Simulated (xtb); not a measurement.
**C3H7GaSi (SMILES C#C[CH2][GaH][SiH3]): GFN1-xTB**

Aim: the energy change on altering one bond length of C3H7GaSi at GFN1-xTB, from 2 runs. 

The calculation is run with xtb 6.7.1.

15 further runs of the same task are left out: 15 set aside as unsound or not needed.

## 1. Starting point

C3H7GaSi: 12 atoms, total charge 0, spin state singlet. As SMILES, `C#C[CH2][GaH][SiH3]`. The shape comes from GFN2-xTB, which is rough for such elements, and wasn't checked as a minimum. This is one conformer, not always the lowest.

Bond lengths: C1–C2 1.202 Å, C2–C3 1.442 Å, C3–Ga4 2.080 Å, Ga4–Si5 2.414 Å, C1–H6 1.050 Å, C3–H7 1.099 Å, C3–H8 1.099 Å, Ga4–H9 1.651 Å, Si5–H10 1.477 Å, Si5–H11 1.475 Å, Si5–H12 1.475 Å. Some angles: C1–C2–C3 172.9°, C2–C3–Ga4 102.6°, C3–Ga4–Si5 126.4°, C2–C1–H6 172.4°, C2–C3–H7 110.4°, C2–C3–H8 110.4°, Ga4–C3–H7 112.8°, Ga4–C3–H8 112.7°, C3–Ga4–H9 110.9°, Si5–Ga4–H9 122.7°.

## 2. Energy and forces at GFN1-xTB

File geom.xyz:

```xyz
12

C     -2.161550    -0.172100     0.940260
C     -1.615780     0.700340     0.318690
C     -0.818880     1.638090    -0.432350
Ga     0.979680     0.619510    -0.666700
Si     1.484930    -1.598110     0.141110
H     -2.747910    -0.848970     1.488090
H     -1.304090     1.871620    -1.390110
H     -0.705250     2.577680     0.125900
H      2.071660     1.535150    -1.500230
H      2.865580    -2.009300    -0.184830
H      1.355460    -1.696480     1.607150
H      0.596150    -2.617430    -0.446990
```

Command:

```console
xtb geom.xyz --grad --gfn 1 --parallel 1 > run.log
```

Standard output:

```text
* xtb version 6.7.1
[...]
          :  # basis functions                  46          :
[...]
          :  # electrons                        26          :
[...]
          :  Hamiltonian                  GFN1-xTB          :
[...]
          :  net charge                          0          :
          :  unpaired electrons                  0          :
[...]
   *** convergence criteria satisfied after 10 iterations ***
[...]
         ::                     SUMMARY                     ::
         :::::::::::::::::::::::::::::::::::::::::::::::::::::
         :: total energy             -13.189484294898 Eh    ::
         :: gradient norm              0.023459606809 Eh/a0 ::
         :: HOMO-LUMO gap              3.443101170843 eV    ::
         ::.................................................::
         :: SCC energy               -13.407093547997 Eh    ::
         :: -> electrostatic           0.010873214094 Eh    ::
         :: repulsion energy           0.221872111888 Eh    ::
         :: dispersion energy         -0.004262858789 Eh    ::
         :: halogen bond corr.         0.000000000000 Eh    ::
         :: add. restraining           0.000000000000 Eh    ::
         :: total charge              -0.000000000000 e     ::
         :::::::::::::::::::::::::::::::::::::::::::::::::::::
[...]
        13        2.0000           -0.3947120             -10.7407 (HOMO)
        14                         -0.2681804              -7.2976 (LUMO)
[...]
     #   Z sym  total        # sym  WBO       # sym  WBO       # sym  WBO
 ---------------------------------------------------------------------------
     1   6 C    3.979 --     2 C    2.782     6 H    0.970
     2   6 C    3.979 --     1 C    2.782     3 C    1.081
     3   6 C    3.937 --     2 C    1.081     8 H    0.925     7 H    0.925
                             4 Ga   0.778     5 Si   0.103
     4  31 Ga   2.933 --     5 Si   0.917     9 H    0.820     3 C    0.778
     5  14 Si   3.818 --     4 Ga   0.917    10 H    0.898    12 H    0.892
                            11 H    0.892     3 C    0.103
     6   1 H    0.994 --     1 C    0.970
     7   1 H    1.004 --     3 C    0.925
     8   1 H    1.004 --     3 C    0.925
     9   1 H    0.977 --     4 Ga   0.820
    10   1 H    0.989 --     5 Si   0.898
    11   1 H    0.991 --     5 Si   0.892
[...]
          | TOTAL ENERGY              -13.189484294898 Eh   |
          | GRADIENT NORM               0.023459606809 Eh/α |
          | HOMO-LUMO GAP               3.443101170843 eV   |
           -------------------------------------------------
[...]
```

Standard error:

```text
normal termination of xtb
```

Run time: 0.033 s. Hardware: 1 thread of Intel Xeon 6975P-C (Granite Rapids), shared host.

## 3. The distorted shape, same level

File mol.coord:

```
$coord
     -2.741096876649      1.215766640635      2.665912233055  c
     -1.709741049612      2.864439300803      1.491315165771  c
     -0.203818300898      4.636529974171      0.072055257132  c
      3.194967517809      2.711692738150     -0.370802060174  ga
      4.149751642276     -1.479001710343      1.155737600560  si
     -3.849156687084     -0.063332281341      3.701160895908  h
     -1.120732313827      5.077837716055     -1.737848835990  h
      0.010911278644      6.412097743608      1.126994866204  h
      5.258510651378      4.442001566902     -1.945945476833  h
      6.758802016241     -2.256038195528      0.539800267499  h
      3.905088800921     -1.664894069222      3.926151688306  h
      1.126560229196     -4.946225850379     -0.844688680446  h
$end
```

Command:

```console
xtb --gfn 1 --grad -- mol.coord | tee out.txt
```

Standard output:

```text
* xtb version 6.7.1
[...]
          :  # basis functions                  46          :
[...]
          :  # electrons                        26          :
[...]
          :  Hamiltonian                  GFN1-xTB          :
[...]
          :  net charge                          0          :
          :  unpaired electrons                  0          :
[...]
   *** convergence criteria satisfied after 11 iterations ***
[...]
         ::                     SUMMARY                     ::
         :::::::::::::::::::::::::::::::::::::::::::::::::::::
         :: total energy             -13.087775715715 Eh    ::
         :: gradient norm              0.063952653424 Eh/a0 ::
         :: HOMO-LUMO gap              2.225136163107 eV    ::
         ::.................................................::
         :: SCC energy               -13.296980479564 Eh    ::
         :: -> electrostatic           0.012799184256 Eh    ::
         :: repulsion energy           0.213819351727 Eh    ::
         :: dispersion energy         -0.004614587877 Eh    ::
         :: halogen bond corr.         0.000000000000 Eh    ::
         :: add. restraining           0.000000000000 Eh    ::
         :: total charge               0.000000000000 e     ::
         :::::::::::::::::::::::::::::::::::::::::::::::::::::
[...]
        13        2.0000           -0.3912587             -10.6467 (HOMO)
        14                         -0.3094865              -8.4216 (LUMO)
[...]
     #   Z sym  total        # sym  WBO       # sym  WBO       # sym  WBO
 ---------------------------------------------------------------------------
     1   6 c    3.979 --     2 c    2.783     6 h    0.970
     2   6 c    3.979 --     1 c    2.783     3 c    1.082
     3   6 c    3.942 --     2 c    1.082     8 h    0.927     7 h    0.926
                             4 ga   0.772
     4  31 ga   3.066 --     5 si   0.933     9 h    0.809     3 c    0.772
                            12 h    0.196
     5  14 si   3.591 --     4 ga   0.933    10 h    0.889    11 h    0.884
                            12 h    0.694
     6   1 h    0.994 --     1 c    0.970
     7   1 h    1.003 --     3 c    0.926
     8   1 h    1.004 --     3 c    0.927
     9   1 h    0.960 --     4 ga   0.809
    10   1 h    0.995 --     5 si   0.889
[...]
          | TOTAL ENERGY              -13.087775715715 Eh   |
          | GRADIENT NORM               0.063952653424 Eh/α |
          | HOMO-LUMO GAP               2.225136163107 eV   |
           -------------------------------------------------
[...]
```

Standard error:

```text
normal termination of xtb
```

Run time: 0.046 s. Hardware: 1 thread of Intel Xeon 6975P-C (Granite Rapids), shared host.

## 4. What came out

Level: GFN1-xTB.

| quantity | value |
| --- | --- |
| first shape: total energy | -13.18948 Eh |
| first shape: dipole moment | 0.48 D |
| first shape: HOMO energy | -10.74 eV |
| first shape: LUMO energy | -7.30 eV |
| first shape: HOMO–LUMO gap | 3.44 eV |
| first shape: dispersion energy | -11.19 kJ/mol |
| first shape: largest force on an atom | 0.766 eV/Å |
| distorted shape: total energy | -13.08778 Eh |
| distorted shape: dipole moment | 3.43 D |
| distorted shape: HOMO energy | -10.65 eV |
| distorted shape: LUMO energy | -8.42 eV |
| distorted shape: HOMO–LUMO gap | 2.23 eV |
| distorted shape: dispersion energy | -12.12 kJ/mol |
| distorted shape: largest force on an atom | 2.450 eV/Å |
| energy change with the Si5–H12 bond stretched from 1.475 to 2.654 Å | 2.768 eV |

With the Si5–H12 bond stretched from 1.475 to 2.654 Å the energy rises by 2.77 eV (267 kJ/mol). The first shape isn't relaxed at this level, so the change isn't measured from a minimum. The largest force (first shape) is 0.77 eV/Å: the shape isn't a stationary point for this species at this level. Mulliken charges (distorted shape) run from -0.16 on H12 to +0.30 on Si5.
